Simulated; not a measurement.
# SrPtS6: one candidate structure, part 2 of 3

Where does SrPtS6 go from the start given, KAsF6 type (R-3m, No. 166)?

DFT PBE, scalar-relativistic, plane waves, PAW. The steps go on from the part before.

**4. The relaxation**

Contents of input.yaml:

```yaml
crystal:
  lattice:
    - [3.953506977, 2.2825583174, 3.1450745805]
    - [-3.953506977, 2.2825583174, 3.1450745805]
    - [0.0, -4.5651166348, 3.1450745805]
  atoms:
    - { symbol: Sr, position: [0.5, 0.5, 0.5] }
    - { symbol: Pt, position: [0.0, 0.0, 0.0] }
    - { symbol: S, position: [0.2990725751, 0.2990725751, 0.9403648776] }
    - { symbol: S, position: [0.9403648776, 0.2990725751, 0.2990725751] }
    - { symbol: S, position: [0.2990725751, 0.9403648776, 0.2990725751] }
    - { symbol: S, position: [0.0596351224, 0.7009274249, 0.7009274249] }
    - { symbol: S, position: [0.7009274249, 0.7009274249, 0.0596351224] }
    - { symbol: S, position: [0.7009274249, 0.0596351224, 0.7009274249] }
basis:
  ecutwfc: 420
kpoints:
  mp_grid: { grid: [6, 6, 6] }
hamiltonian:
  xc: pbe
scf:
  occupations: { method: gaussian, width: 0.01 }
output:
  forces: true
  stress: true
  eigenvalues: true
relax:
  adjacent_minimum: "off"
  f_tol: 0.01
  max_steps: 80
  cell: { stress_tol: 0.05 }
```

Launch:

```bash
> dft run input.yaml --threads 1 --pin off --max-ram 2560MiB --backend cpu --events-out ev --progress --plain --runs-dir out
```

What it wrote:

```text
Warning: RAYON_NUM_THREADS=1 ignored (pool sized by the plan → 1); use --threads N
Engine: dft, aarch64-unknown-linux-gnu
Pseudopotentials: kind: paw
Pseudopotential: Sr, paw, valence charge 10, recommended cutoff 420 eV (normal), Sr.paw
Pseudopotential: Pt, paw, valence charge 18, recommended cutoff 420 eV (normal), Pt.paw
Pseudopotential: S, paw, valence charge 6, recommended cutoff 420 eV (normal), S.paw
Functional definition: PBE
  parameter kappa = 0.804
  parameter beta = 0.06672455060314922
  exchange = pbe_x(kappa = kappa, mu = beta*pi^2/3)
  correlation = pbe_c(beta = beta)
Crystal: 8 atoms, lattice volume = 170.289 Å³
Basis set: ecut = 420 eV, 3329 PW (Γ), exchange–correlation on 80×80×80 points (8 copies of the dense FFT grid, shifted against one another)
Bands: 40, of which v1, the nominal top of the filled ones, is band 32 counted from 1 (31 counted from 0)
Symmetry: 12 space group operations
Space group: R-3m (ITA 166), of the structure as read, at distance tolerance 5.5e-5 Å
k-points: 32 of 216
Non-local potential: Sr, projectors of the file, l = 0: 3, l = 1: 2, l = 2: 2
Non-local potential: Pt, projectors of the file, l = 0: 3, l = 1: 2, l = 2: 2, l = 3: 1
Non-local potential: S, projectors of the file, l = 0: 2, l = 1: 2, l = 2: 2
PAW form: soft (Blöchl's): semilocal exchange-correlation on the pseudo side does not see the compensation charge
PAW one-centre angular grid: Sr, 110 points (default); XC on 64 Gauss nodes
PAW one-centre angular grid: Pt, 590 points (default); XC on 64 Gauss nodes
PAW one-centre angular grid: S, 110 points (default); XC on 64 Gauss nodes
Initial density: superposition of atomic densities (neutral atoms: chi_scale 0, normalization atom), corrected by the library's trained network
Initial wavefunctions: pseudopotential atomic-orbital guess
Functional: x = pbe(κ = 0.804, μ = 0.2195149727645171), c = pbe(β = 0.06672455060314922)
SCF iter   1: F=—  HF=-21480.854141 eV  |F-HF|=—  |Δ(HF+E_count)|=         —  Δρ=5.29e-3  dr2=6.46e-2  ethr=1.77e-3  ⟨swp⟩=9.4  Hψ=6462  notcnv=0
preconditioner: auto → Resta (q_TF=auto, 2.318 Å⁻¹)  ε∞=5.9  [insulator: Δε(μ)=0.027 eV  Ē_g=9.405 eV  σ=0.010 eV  W_gap=0.58  n_scr=32 (ndim 8)  ℏωp=20.9 eV  f_vac=0.000  D(μ)=16.82/eV (n_scr^D=226)  ε∞_Penn≈5.9]
SCF iter   2: F=—  HF=-21480.850082 eV  |F-HF|=—  |Δ(HF+E_count)|=   4.06e-3  Δρ=2.72e-3  dr2=1.49e-2  ethr=1.01e-4  ⟨swp⟩=2.7  Hψ=2195  notcnv=0  defer=96
SCF iter   3: F=—  HF=-21480.848276 eV  |F-HF|=—  |Δ(HF+E_count)|=   1.81e-3  Δρ=4.50e-4  dr2=4.61e-4  ethr=2.33e-5  ⟨swp⟩=2.0  Hψ=1863  notcnv=0  defer=96
SCF iter   4: F=—  HF=-21480.848287 eV  |F-HF|=—  |Δ(HF+E_count)|=   1.19e-5  Δρ=1.42e-4  dr2=3.25e-5  ethr=7.20e-7  ⟨swp⟩=2.3  Hψ=1822  notcnv=0  defer=96
SCF iter   5: F=—  HF=-21480.848656 eV  |F-HF|=—  |Δ(HF+E_count)|=   3.68e-4  Δρ=2.40e-5  dr2=1.50e-6  ethr=5.08e-8  ⟨swp⟩=2.0  Hψ=2004  notcnv=0  defer=96
SCF iter   6: F=—  HF=-21480.848656 eV  |F-HF|=—  |Δ(HF+E_count)|=   4.30e-7  Δρ=6.30e-6  dr2=1.31e-7  ethr=2.34e-9  ⟨swp⟩=2.0  Hψ=2065  notcnv=0  defer=96
SCF iter   7: F=-21480.848656 eV  HF=-21480.848656 eV  |F-HF|=5.75e-10  |Δ(HF+E_count)|=   2.77e-8  Δρ=1.16e-6  dr2=3.07e-9  ethr=1.56e-10  ⟨swp⟩=10.7  Hψ=5548  notcnv=0
SCF 1 converged in 7 iterations: F = -21480.848656 eV  dr2 = 3.07e-9
relax step   1: F+E_penalty+E_count = -21480.84865603 eV  Δ(F+E_penalty+E_count) = +0.000e0 eV  max|allowed force component| = 4.835e-2 eV/Å  Δτ_max = 0.0000 Å  P = +0.131 GPa  Ω = 170.289 Å³  (7 SCF iters, dr2 threshold 1.00e-7 eV, accepted)
Crystal: 8 atoms, lattice volume = 170.360 Å³
Basis set: ecut = 420 eV, 3305 PW (Γ), exchange–correlation on 80×80×80 points (8 copies of the dense FFT grid, shifted against one another)
Initial density: handed on by an earlier stage of this run
Initial wavefunctions: those handed on with the density
iter 1 solved again at ethr=8.70e-6 eV; its pass at ethr=3.10e-3 eV (dr2=5.57e-3 eV) is discarded
SCF iter   1: F=—  HF=-21480.854057 eV  |F-HF|=—  |Δ(HF+E_count)|=         —  Δρ=1.86e-3  dr2=5.60e-3  ethr=8.70e-6  ⟨swp⟩=3.5  Hψ=6842  notcnv=0
preconditioner: auto → Resta (q_TF=auto, 2.318 Å⁻¹)  ε∞=5.9  [insulator: Δε(μ)=0.016 eV  Ē_g=9.402 eV  σ=0.010 eV  W_gap=0.73  n_scr=32 (ndim 8)  ℏωp=20.9 eV  f_vac=0.000  D(μ)=9.11/eV (n_scr^D=80)  ε∞_Penn≈5.9]
SCF iter   2: F=—  HF=-21480.853110 eV  |F-HF|=—  |Δ(HF+E_count)|=   9.47e-4  Δρ=9.02e-4  dr2=1.21e-3  ethr=8.70e-6  ⟨swp⟩=2.0  Hψ=1337  notcnv=0
SCF iter   3: F=—  HF=-21480.852844 eV  |F-HF|=—  |Δ(HF+E_count)|=   2.66e-4  Δρ=1.66e-4  dr2=6.09e-5  ethr=1.88e-6  ⟨swp⟩=1.4  Hψ=1423  notcnv=0
SCF iter   4: F=—  HF=-21480.853352 eV  |F-HF|=—  |Δ(HF+E_count)|=   5.08e-4  Δρ=4.15e-5  dr2=3.81e-6  ethr=9.52e-8  ⟨swp⟩=2.0  Hψ=2016  notcnv=0
SCF iter   5: F=—  HF=-21480.853353 eV  |F-HF|=—  |Δ(HF+E_count)|=   1.15e-6  Δρ=1.15e-5  dr2=2.65e-7  ethr=5.95e-9  ⟨swp⟩=2.0  Hψ=2176  notcnv=0
SCF iter   6: F=-21480.853353 eV  HF=-21480.853353 eV  |F-HF|=1.54e-9  |Δ(HF+E_count)|=   5.08e-8  Δρ=2.27e-6  dr2=1.37e-8  ethr=2.98e-10  ⟨swp⟩=5.6  Hψ=4873  notcnv=0
SCF 2 converged in 6 iterations: F = -21480.853353 eV  dr2 = 1.37e-8
relax step   2: F+E_penalty+E_count = -21480.85335298 eV  Δ(F+E_penalty+E_count) = -4.697e-3 eV  max|allowed force component| = 3.992e-2 eV/Å  Δτ_max = 0.0185 Å  P = -0.108 GPa  Ω = 170.360 Å³  energy of the carried Pulay correction = -5.693e-6 eV  (6 SCF iters, dr2 threshold 1.91e-7 eV, accepted)
Crystal: 8 atoms, lattice volume = 170.186 Å³
iter 1 solved again at ethr=4.18e-6 eV; its pass at ethr=3.10e-3 eV (dr2=2.68e-3 eV) is discarded
SCF iter   1: F=—  HF=-21480.855648 eV  |F-HF|=—  |Δ(HF+E_count)|=         —  Δρ=1.37e-3  dr2=2.65e-3  ethr=4.18e-6  ⟨swp⟩=3.4  Hψ=6336  notcnv=0
preconditioner: auto → Resta (q_TF=auto, 2.318 Å⁻¹)  ε∞=5.9  [insulator: Δε(μ)=0.012 eV  Ē_g=9.418 eV  σ=0.010 eV  W_gap=0.61  n_scr=32 (ndim 8)  ℏωp=20.9 eV  f_vac=0.000  D(μ)=9.75/eV (n_scr^D=86)  ε∞_Penn≈5.9]
SCF iter   2: F=—  HF=-21480.855133 eV  |F-HF|=—  |Δ(HF+E_count)|=   5.16e-4  Δρ=6.33e-4  dr2=5.39e-4  ethr=4.14e-6  ⟨swp⟩=1.0  Hψ=1280  notcnv=0
SCF iter   3: F=—  HF=-21480.854984 eV  |F-HF|=—  |Δ(HF+E_count)|=   1.49e-4  Δρ=1.01e-4  dr2=1.93e-5  ethr=8.41e-7  ⟨swp⟩=1.1  Hψ=1283  notcnv=0
SCF iter   4: F=—  HF=-21480.855610 eV  |F-HF|=—  |Δ(HF+E_count)|=   6.26e-4  Δρ=2.98e-5  dr2=1.68e-6  ethr=3.02e-8  ⟨swp⟩=2.9  Hψ=2422  notcnv=0
SCF iter   5: F=—  HF=-21480.855610 eV  |F-HF|=—  |Δ(HF+E_count)|=   4.90e-7  Δρ=8.76e-6  dr2=1.09e-7  ethr=2.62e-9  ⟨swp⟩=2.1  Hψ=1927  notcnv=0
SCF iter   6: F=-21480.855610 eV  HF=-21480.855610 eV  |F-HF|=4.02e-9  |Δ(HF+E_count)|=   2.86e-8  Δρ=1.61e-6  dr2=4.48e-9  ethr=1.56e-10  ⟨swp⟩=5.8  Hψ=4977  notcnv=0
SCF 3 converged in 6 iterations: F = -21480.855610 eV  dr2 = 4.48e-9
relax step   3: F+E_penalty+E_count = -21480.85561023 eV  Δ(F+E_penalty+E_count) = -2.257e-3 eV  max|allowed force component| = 1.765e-2 eV/Å  Δτ_max = 0.0135 Å  P = -0.020 GPa  Ω = 170.186 Å³  energy of the carried Pulay correction = +8.275e-6 eV  (6 SCF iters, dr2 threshold 9.96e-8 eV, accepted)
[... 11 lines left out ...]
relax step   4: F+E_penalty+E_count = -21480.85954521 eV  Δ(F+E_penalty+E_count) = -3.935e-3 eV  max|allowed force component| = 1.846e-2 eV/Å  Δτ_max = 0.0289 Å  P = +0.035 GPa  Ω = 169.907 Å³  energy of the carried Pulay correction = +3.063e-5 eV  (7 SCF iters, dr2 threshold 2.75e-8 eV, accepted)
[... 12 lines left out ...]
relax step   5: F+E_penalty+E_count = -21480.46072870 eV  Δ(F+E_penalty+E_count) = +3.988e-1 eV  max|allowed force component| = 8.478e-1 eV/Å  Δτ_max = 0.1951 Å  P = +1.269 GPa  Ω = 167.283 Å³  energy of the carried Pulay correction = +2.430e-4 eV  (7 SCF iters, dr2 threshold 2.13e-8 eV, rejected (line search))
[... 13 lines left out ...]
relax step   6: F+E_penalty+E_count = -21480.86011943 eV  Δ(F+E_penalty+E_count) = -5.742e-4 eV  max|allowed force component| = 1.350e-2 eV/Å  Δτ_max = 0.0051 Å  P = +0.010 GPa  Ω = 169.838 Å³  energy of the carried Pulay correction = +3.617e-5 eV  (9 SCF iters, accepted)
[... 11 lines left out ...]
relax step   7: F+E_penalty+E_count = -21480.86026183 eV  Δ(F+E_penalty+E_count) = -1.424e-4 eV  max|allowed force component| = 1.517e-2 eV/Å  Δτ_max = 0.0177 Å  P = -0.074 GPa  Ω = 169.856 Å³  energy of the carried Pulay correction = +3.474e-5 eV  (6 SCF iters, dr2 threshold 1.14e-8 eV, accepted)
[... 11 lines left out ...]
relax step   8: F+E_penalty+E_count = -21480.86067710 eV  Δ(F+E_penalty+E_count) = -4.153e-4 eV  max|allowed force component| = 5.006e-3 eV/Å  Δτ_max = 0.0087 Å  P = -0.002 GPa  Ω = 169.750 Å³  energy of the carried Pulay correction = +4.329e-5 eV  (6 SCF iters, dr2 threshold 2.75e-8 eV, accepted)
Initial wavefunctions: pseudopotential atomic-orbital guess (no wavefunctions were taken with the density)
iter 1 solved again at ethr=7.67e-7 eV; its pass at ethr=3.10e-3 eV (dr2=4.91e-4 eV) is discarded
SCF iter   1: F=—  HF=-21480.860012 eV  |F-HF|=—  |Δ(HF+E_count)|=         —  Δρ=3.87e-6  dr2=8.10e-9  ethr=7.67e-7  ⟨swp⟩=3.5  Hψ=10083  notcnv=0
eigensolver tolerance schedule: the retry pair's looser diagonalisation over-reported the residual by 60610.96 of it (diagonalisation noise at an unbounded share of the residual, at the tolerance the schedule requests for it); recorded, not acted on — ethr = c·dr2/N_el stays at c = 1.0e-1
preconditioner: auto → Resta (q_TF=auto, 2.319 Å⁻¹)  ε∞=5.9  [insulator: Δε(μ)=0.031 eV  Ē_g=9.454 eV  σ=0.010 eV  W_gap=0.97  n_scr=32 (ndim 8)  ℏωp=20.9 eV  f_vac=0.000  D(μ)=0.81/eV (n_scr^D=0)  ε∞_Penn≈5.9]
SCF iter   2: F=—  HF=-21480.860637 eV  |F-HF|=—  |Δ(HF+E_count)|=   6.25e-4  Δρ=1.88e-6  dr2=1.72e-9  ethr=1.27e-11  ⟨swp⟩=4.2  Hψ=4169  notcnv=0
SCF iter   3: F=—  HF=-21480.860637 eV  |F-HF|=—  |Δ(HF+E_count)|=  5.46e-10  Δρ=1.04e-6  dr2=5.40e-10  ethr=2.68e-12  ⟨swp⟩=1.0  Hψ=1312  notcnv=0
iter 4 did not close the SCF: its close was put off for the readings that it lacked (scf_convergence_deferred on its scf_iter line)
SCF iter   4: F=-21480.860637 eV  HF=-21480.860637 eV  |F-HF|=1.09e-11  |Δ(HF+E_count)|=  4.22e-10  Δρ=9.32e-8  dr2=1.85e-11  ethr=1.00e-12  ⟨swp⟩=2.0  Hψ=2208  notcnv=0
iter 5 did not close the SCF: its close was put off for the readings that it lacked (scf_convergence_deferred on its scf_iter line)
SCF iter   5: F=-21480.860637 eV  HF=-21480.860637 eV  |F-HF|=7.28e-12  |Δ(HF+E_count)|=  1.09e-11  Δρ=3.90e-8  dr2=2.42e-12  ethr=1.00e-12  ⟨swp⟩=1.0  Hψ=1280  notcnv=0
iter 6 did not close the SCF: its close was put off for the readings that it lacked (scf_convergence_deferred on its scf_iter line)
SCF iter   6: F=-21480.860637 eV  HF=-21480.860637 eV  |F-HF|=3.64e-12  |Δ(HF+E_count)|=  3.64e-12  Δρ=1.25e-8  dr2=1.91e-13  ethr=1.00e-12  ⟨swp⟩=1.0  Hψ=1280  notcnv=0
iter 7 did not close the SCF: its close was put off for the readings that it lacked (scf_convergence_deferred on its scf_iter line)
SCF iter   7: F=-21480.860637 eV  HF=-21480.860637 eV  |F-HF|=7.28e-12  |Δ(HF+E_count)|=  7.28e-12  Δρ=4.77e-9  dr2=2.39e-14  ethr=1.00e-12  ⟨swp⟩=1.0  Hψ=1280  notcnv=0
SCF iter   8: F=-21480.860637 eV  HF=-21480.860637 eV  |F-HF|=0.00e0  |Δ(HF+E_count)|=  7.28e-12  Δρ=1.57e-9  dr2=2.66e-15  ethr=1.00e-12  ⟨swp⟩=1.0  Hψ=2689  notcnv=0
SCF 9 converged in 8 iterations: F = -21480.860637 eV  dr2 = 2.66e-15
relax step   9: F+E_penalty+E_count = -21480.86063741 eV  Δ(F+E_penalty+E_count) = +3.968e-5 eV  max|allowed force component| = 5.002e-3 eV/Å  Δτ_max = 0.0000 Å  P = -0.001 GPa  Ω = 169.750 Å³  stress off target by 1.91e-2 GPa  SCF on the basis re-selected at this cell (its energy is not comparable with the rows above)  (8 SCF iters)
basis re-selected at this cell: Δ(F+E_penalty+E_count) = +3.968e-5 eV, ΔP = +0.000 GPa vs the last step (what re-selecting the basis moved, of the pressure what is left beyond the Pulay correction that the steps carried, after the strain that the cell walked since its last selection, with what the two solves' SCF thresholds leave and, on support functions, any second-order correction that the steps lacked; it is no measure of the basis error at this ecutwfc). This SCF's stress stands 1.91e-2 GPa from its target on what of the cell is left free (relax.cell.stress_tol is 5.00e-2 GPa) and its largest allowed force component is 5.00e-3 eV/Å (relax.f_tol is 1.00e-2 eV/Å): within both
SCF converged after 8 iterations
Free energy (F): -21480.860637 eV
Harris-Foulkes:  -21480.860637 eV  (|F-HF|=0.00e0)
Internal energy: -21480.860597 eV  (E = F + TS)
E sigma→0 (E₀):  -21480.860617 eV
Entropy (-TS):   -0.000041 eV (-0.005 meV/atom)
Fermi energy:    7.632486 eV
--- Per-component energies (eV) ---
  E_band       = -464.964614
  E_kinetic    = 1511.675819
  E_local      = -4467.304625  (includes V_loc(G=0)·N_el)
  E_nonlocal   = 573.427404
  E_hartree    = 1629.069229
  E_xc         = -1012.893807
  E_vxc        = -983.161912  (∫ρ·V_xc dr)
  E_paw        = -15749.054880  (= ΣΔE_a)
  E_vpaw       = -357.739951  (= ΣTr[D̂ρ^β])
  E_aug_tail   = 0.000194  (compensation charges beyond the density's cutoff)
  E_ewald      = -3965.779932
  E_smearing   = -0.000041  (= −TS)
  E_closure    = -0.000000  (closes the sum)
  Σ components = -21480.860637   (vs F -21480.860637, Δ=0.00e0)
--- Forces (eV/Å), atoms counted from 1 ---
  atom   1  Sr     0.00000000     0.00000000    -0.00000000
  atom   2  Pt     0.00000000     0.00000000    -0.00000000
  atom   3  S     -0.00000000    -0.00500168    -0.00116667
  atom   4  S      0.00433159     0.00250084    -0.00116667
  atom   5  S     -0.00433159     0.00250084    -0.00116667
  atom   6  S     -0.00433159    -0.00250084     0.00116667
  atom   7  S      0.00000000     0.00500168     0.00116667
  atom   8  S      0.00433159    -0.00250084     0.00116667
  max |Σ_I F_I| component: 9.11e-18 eV/Å
--- Stress (GPa, compression-positive) ---
       -0.011675       0.000000       0.000000
       -0.000000      -0.011675       0.000000
       -0.000000       0.000000       0.019065
  P = ⅓ Tr σ = -0.0014 GPa (-0.014 kbar)
--- Band table (eV; the first three rows and the last of 32) ---
  k-point 0: bands = ["-91.6923", "-46.2157", "-45.7499", "-45.7499", "-26.7289", "-8.8821", "-8.8821", "-8.7916", "-7.0792", "-5.2158", "-4.5511", "-4.5511", "-4.1283", "-4.1283", "0.5136", "1.8648", "1.8648", "2.8501", "2.8501", "3.0675", "4.4223", "4.4223", "4.5296", "5.0505", "5.4381", "5.7389", "5.9239", "5.9239", "5.9699", "5.9699", "6.5218", "6.5218", "8.4219", "8.4219", "8.5867", "8.5867", "9.6874", "11.8812", "13.3978", "13.5584"]
  k-point 1: bands = ["-91.6923", "-46.2157", "-45.7499", "-45.7499", "-26.7289", "-8.9003", "-8.8820", "-8.7945", "-6.9785", "-5.3689", "-4.5453", "-4.4912", "-4.1734", "-4.1334", "0.7062", "1.9341", "1.9825", "2.6716", "2.9262", "3.0319", "4.2101", "4.3418", "4.4979", "5.1802", "5.2422", "5.4121", "5.4643", "5.8581", "6.1827", "6.3249", "6.7142", "6.7385", "8.1119", "8.4833", "8.8620", "9.0508", "9.4779", "12.2790", "12.7986", "13.6751"]
  k-point 2: bands = ["-91.6923", "-46.2157", "-45.7499", "-45.7499", "-26.7288", "-8.9399", "-8.8816", "-8.7938", "-6.7212", "-5.6985", "-4.5339", "-4.4982", "-4.1593", "-4.1432", "1.0897", "2.1623", "2.1626", "2.5608", "2.9983", "3.1163", "3.7073", "3.9269", "4.2542", "4.6306", "4.9930", "5.4411", "5.5330", "6.0072", "6.4311", "6.5515", "7.0360", "7.0771", "7.6130", "8.5970", "8.9172", "9.3100", "10.0021", "12.1960", "13.1732", "13.5109"]
  k-point 31: bands = ["-91.6923", "-46.2157", "-45.7499", "-45.7499", "-26.7282", "-8.9395", "-8.9395", "-8.8200", "-6.0980", "-6.0271", "-4.8056", "-4.8056", "-4.0045", "-4.0045", "1.4455", "1.7465", "1.7465", "2.1668", "2.5291", "3.5287", "3.5287", "4.1434", "4.1434", "5.6781", "5.8819", "6.3333", "6.3483", "6.3483", "6.3782", "6.3782", "6.4455", "6.4455", "8.2039", "8.2039", "9.2851", "9.2851", "9.3600", "11.8804", "11.9217", "11.9217"]
--- Relaxed structure (8 steps of the walk, 7 accepted, 1 SCFs on fresh bases) ---
  F+E_penalty+E_count = -21480.86063741 eV   max|allowed force component| = 5.002e-3 eV/Å   (the final SCF, on the basis selected at the relaxed cell)
  cell:  # Å, volume = 169.7496 Å³
    - [3.9485905388966285, 2.279719810551578, 3.142925014264272]
    - [-3.9485905388966285, 2.279719810551578, 3.142925014264272]
    - [1.9056601004159235e-34, -4.559439621103156, 3.142925014264272]
  atoms:
    - { symbol: Sr, position: [0.49999999999999994, 0.49999999999999994, 0.49999999999999994] }
    - { symbol: Pt, position: [7.173265333715358e-20, 1.688503683887456e-20, -1.5756372911626453e-19] }
    - { symbol: S, position: [0.3010068261462969, 0.3010068261462969, 0.9535708375444285] }
    - { symbol: S, position: [0.9535708375444285, 0.30100682614629687, 0.3010068261462968] }
    - { symbol: S, position: [0.30100682614629687, 0.9535708375444285, 0.3010068261462968] }
    - { symbol: S, position: [0.04642916245557138, 0.6989931738537031, 0.6989931738537031] }
    - { symbol: S, position: [0.6989931738537031, 0.6989931738537031, 0.04642916245557138] }
    - { symbol: S, position: [0.6989931738537031, 0.04642916245557138, 0.6989931738537031] }
```

It took 100 s on 1 thread of Arm Neoverse V2, shared host; peak memory 0.48 GiB.

The steps of the relaxation:

```
step  E - E(step 1) (eV/cell)  largest force component (eV/Å)  pressure (GPa)  volume (Å³)
   1                   0.0000                          0.0483            0.13       170.29
   2                  -0.0047                          0.0399           -0.11       170.36
   3                  -0.0070                          0.0176           -0.02       170.19
   4                  -0.0109                          0.0185            0.03       169.91
   5                   0.3879                          0.8478            1.27       167.28
   6                  -0.0115                          0.0135            0.01       169.84
   7                  -0.0116                          0.0152           -0.07       169.86
   8                  -0.0120                          0.0050            0.00       169.75
   9                  -0.0120                          0.0050            0.00       169.75
```

Step 1 is the start. Step 9 repeats the geometry before it on a plane-wave basis chosen anew for that cell, so its energy need not be comparable with the rows above. Step 5 was tried and not accepted.

Lengths and angles in the start's conventional setting:

|  | before | after | change |
| --- | --- | --- | --- |
| a (Å) | 7.907 | 7.897 | -0.1 % |
| b (Å) | 7.907 | 7.897 | -0.1 % |
| c (Å) | 9.435 | 9.429 | -0.1 % |
| volume (Å³/atom) | 21.29 | 21.22 | -0.3 % |
| shortest distance (Å) | 2.356 | 2.358 | +0.1 % |
| space group (0.01 Å) | R-3m | R-3m | same |

Forces and stress were held to the start's 12 operations: a distortion of lower symmetry was not tested.

**5. Variant: accuracy low**

input.yaml: that of step 4 with these lines changed.

```diff
@@ -24,4 +24,4 @@
   forces: true
+  eigenvalues: true
   stress: true
-  eigenvalues: true
 relax:
@@ -31 +31,2 @@
   cell: { stress_tol: 0.05 }
+accuracy: low
```

Launch:

```bash
> dft run input.yaml --threads 1 --pin off --max-ram 2560MiB --backend cpu --events-out ev --progress --plain --runs-dir out
```

What it wrote (excerpt; [...] marks lines left out):

```text
Warning: RAYON_NUM_THREADS=1 ignored (pool sized by the plan → 1); use --threads N
[...]
Pseudopotentials: kind: paw
Pseudopotential: Sr, paw, valence charge 10, recommended cutoff 420 eV (normal), Sr.paw
Pseudopotential: Pt, paw, valence charge 18, recommended cutoff 420 eV (normal), Pt.paw
Pseudopotential: S, paw, valence charge 6, recommended cutoff 420 eV (normal), S.paw
Functional definition: PBE
[...]
Crystal: 8 atoms, lattice volume = 170.289 Å³
[...]
    - { symbol: S, position: [0.3010068261462969, 0.3010068261462969, 0.9535708375444285] }
    - { symbol: S, position: [0.9535708375444285, 0.30100682614629687, 0.3010068261462968] }
    - { symbol: S, position: [0.30100682614629687, 0.9535708375444285, 0.3010068261462968] }
    - { symbol: S, position: [0.04642916245557138, 0.6989931738537031, 0.6989931738537031] }
    - { symbol: S, position: [0.6989931738537031, 0.6989931738537031, 0.04642916245557138] }
    - { symbol: S, position: [0.6989931738537031, 0.04642916245557138, 0.6989931738537031] }
```

It took 99 s on 1 thread of Arm Neoverse V2, shared host; peak memory 0.47 GiB.

| run | ending | energy change | pressure (GPa) | gap (eV) | force (eV/Å) | cycles | time |
| --- | --- | --- | --- | --- | --- | --- | --- |
| step 4 | converged | 0 | 0.0 | 0.00 | 0.01 | - | 100 s |
| variant | converged | 0.0 meV/atom | 0.0 | 0.00 | 0.01 | - | 99 s |

The changed keys (accuracy) make no visible difference here (energy 0.0 meV/atom).

(Continued in part 3 of 3.)
